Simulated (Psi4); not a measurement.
# HF-D3(BJ)/STO-3G run of [ICl2]− (SMILES Cl[I-]Cl)

Aim: the electrostatic solvation energy at fixed shape (ddCOSMO, carbon tetrachloride) of [ICl2]− at HF-D3(BJ)/STO-3G, from 2 runs. 

The calculation is run with Psi4 1.11.

2 further runs of the same task are left out: 1 that didn't finish, 1 set aside as unsound or not needed.

**1. The system as given**

[ICl2]− has 3 atoms, charge -1, and is taken as a singlet. As SMILES, `Cl[I-]Cl`. The coordinates come from a GFN2-xTB relaxation.

Bond lengths: I1–Cl2 2.602 Å, I1–Cl3 2.601 Å. Angles: Cl2–I1–Cl3 180.0°.

**2. A single-point energy at HF-D3(BJ)/STO-3G**

cl2i.inp

```
memory 1.6 GB

molecule molecule1 {
  -1 1
  I     -0.000180    -0.000100    -0.000310
  Cl    -0.018750    -0.023810     2.601290
  Cl     0.018930     0.023910    -2.600980
  symmetry c1
  no_reorient
  no_com
}

set globals {
  basis     STO-3G
  reference rhf
  scf_type  pk
}

e_tot, wfn = energy('hf-d3bj2b', return_wfn=True)
print_variables()
```

Command:

```bash
$ psi4 -n 1 cl2i.inp cl2i.out
```

cl2i.out:

```text
[...]
  Running in c1 symmetry.
[...]
  Nuclear repulsion =  395.970650181951100
[...]
  Multiplicity = 1
[...]
  Nalpha       = 44
  Nbeta        = 44
[...]
    Number of basis functions: 45
[...]
   @RHF iter   1: -7759.84038289192085   -1.71593e+00   1.58707e-03 ADIIS/DIIS
[...]
   @RHF iter   4: -7759.84343833586263   -6.63260e-07   1.75688e-07 DIIS
[...]
    Orbital Energies [Eh]
    ---------------------
    Doubly Occupied:
       1A   -1164.303088     2A   -177.042625     3A   -168.325287
       4A   -168.324013     5A   -168.324013     6A   -103.303337
       7A   -103.302915     8A    -35.487978     9A    -32.426633
      10A    -32.420908    11A    -32.420908    12A    -23.243274
      13A    -23.241575    14A    -23.241575    15A    -23.236486
      16A    -23.236486    17A    -10.012876    18A    -10.012444
      19A     -7.455515    20A     -7.455044    21A     -7.452183
      22A     -7.452183    23A     -7.451792    24A     -7.451792
      25A     -6.427692    26A     -5.041396    27A     -5.021265
      28A     -5.021265    29A     -1.846812    30A     -1.840399
      31A     -1.840399    32A     -1.822376    33A     -1.822376
      34A     -0.725377    35A     -0.717696    36A     -0.486402
[...]
  @RHF Final Energy: -7759.84343833586263
   => Energetics <=
    Nuclear Repulsion Energy =            395.9706501819511004
    One-Electron Energy =              -11510.8611162697961845
    Two-Electron Energy =                3355.0718883483277750
    Total Energy =                      -7759.8434383358626292
[...]
 Multipole Moments:
 ------------------------------------------------------------------------------------
     Multipole            Electronic (a.u.)      Nuclear  (a.u.)        Total (a.u.)
 ------------------------------------------------------------------------------------
 L = 1.  Multiply by 2.5417464519 to convert [e a0] to [Debye]
 Dipole X            :          0.0119315           -0.0122454           -0.0003139
 Dipole Y            :          0.0066431           -0.0068030           -0.0001599
 Dipole Z            :          0.0176998           -0.0210893           -0.0033896
 Magnitude           :                                                    0.0034078
[...]
```

Wall time 2.7 s (1 thread of Intel Xeon 6975P-C (Granite Rapids), shared host); peak memory 0.2 GiB.

**3. A single-point energy at HF-D3(BJ)/STO-3G (ddCOSMO carbon tetrachloride)**

job.inp

```
memory 1.6 GB

molecule geom {
  -1 1
  I     -0.000180    -0.000100    -0.000310
  Cl    -0.018750    -0.023810     2.601290
  Cl     0.018930     0.023910    -2.600980
  symmetry c1
  no_reorient
  no_com
}

set globals {
  basis         STO-3G
  reference     rhf
  scf_type      pk
  ddx           true
  ddx_model     cosmo
  ddx_solvent   carbontetrachloride
  ddx_radii_set uff
}

E = energy('hf-d3bj2b')
```

Command:

```bash
$ psi4 job.inp job.out -n 1
```

job.out:

```text
[...]
  Running in c1 symmetry.
[...]
  Nuclear repulsion =  395.970650181951100
[...]
  Multiplicity = 1
[...]
  Nalpha       = 44
  Nbeta        = 44
[...]
    Number of basis functions: 45
[...]
   @RHF iter   1: -7759.88298419170405   -1.75853e+00   1.60494e-03 ADIIS/DIIS
[...]
   @RHF iter   4: -7759.88624777583755   -7.45091e-07   1.62044e-07 DIIS
[...]
    Orbital Energies [Eh]
    ---------------------
    Doubly Occupied:
       1A   -1164.386354     2A   -177.126585     3A   -168.409457
       4A   -168.408170     5A   -168.408170     6A   -103.389222
       7A   -103.388781     8A    -35.572013     9A    -32.510773
      10A    -32.504977    11A    -32.504977    12A    -23.327420
      13A    -23.325701    14A    -23.325701    15A    -23.320555
      16A    -23.320555    17A    -10.099006    18A    -10.098562
      19A     -7.541617    20A     -7.541135    21A     -7.538336
      22A     -7.538336    23A     -7.537932    24A     -7.537932
      25A     -6.511602    26A     -5.125546    27A     -5.105050
      28A     -5.105050    29A     -1.930933    30A     -1.924417
      31A     -1.924417    32A     -1.906115    33A     -1.906114
      34A     -0.812103    35A     -0.804707    36A     -0.569853
[...]
  @RHF Final Energy: -7759.88624777583755
   => Energetics <=
    Nuclear Repulsion Energy =            395.9706501819511004
    One-Electron Energy =              -11510.7735093227584002
    Two-Electron Energy =                3354.9843065961604225
    DD Solvation Energy =                 -0.0428346348448942
    Total Energy =                      -7759.8862477758375462
[...]
 Multipole Moments:
 ------------------------------------------------------------------------------------
     Multipole            Electronic (a.u.)      Nuclear  (a.u.)        Total (a.u.)
 ------------------------------------------------------------------------------------
 L = 1.  Multiply by 2.5417464519 to convert [e a0] to [Debye]
 Dipole X            :          0.0119302           -0.0122454           -0.0003152
 Dipole Y            :          0.0066452           -0.0068030           -0.0001579
 Dipole Z            :          0.0171514           -0.0210893           -0.0039379
 Magnitude           :                                                    0.0039537
[...]
```

Wall time 3.6 s (1 thread of Intel Xeon 6975P-C (Granite Rapids), shared host); peak memory 0.21 GiB.

**4. Summary of results**

Level: HF-D3(BJ)/STO-3G.

| quantity | value |
| --- | --- |
| gas phase: total energy | -7759.84344 Eh |
| gas phase: HOMO energy | -1.43 eV |
| gas phase: LUMO energy | 9.05 eV |
| gas phase: HOMO–LUMO gap (to an unbound level, set by the basis) | 10.48 eV |
| gas phase: dispersion energy | -65.27 kJ/mol |
| ddCOSMO, carbon tetrachloride: total energy | -7759.88625 Eh |
| ddCOSMO, carbon tetrachloride: HOMO energy | -3.80 eV |
| ddCOSMO, carbon tetrachloride: LUMO energy | 6.75 eV |
| ddCOSMO, carbon tetrachloride: HOMO–LUMO gap (to an unbound level, set by the basis) | 10.55 eV |
| ddCOSMO, carbon tetrachloride: dispersion energy | -65.27 kJ/mol |
| ddCOSMO, carbon tetrachloride: solvent term in the energy | -112.5 kJ/mol |
| energy change from gas to solvent at fixed shape | -1.165 eV |

In words: The solvent model (ddCOSMO, carbon tetrachloride) lowers the energy by 1.16 eV (−27 kcal/mol) at the same shape. It holds the electrostatic part alone, without cavity or dispersion terms. Relativity is left out (gas phase) although the molecule holds a heavy atom. Relativity is left out (ddCOSMO, carbon tetrachloride) although the molecule holds a heavy atom.
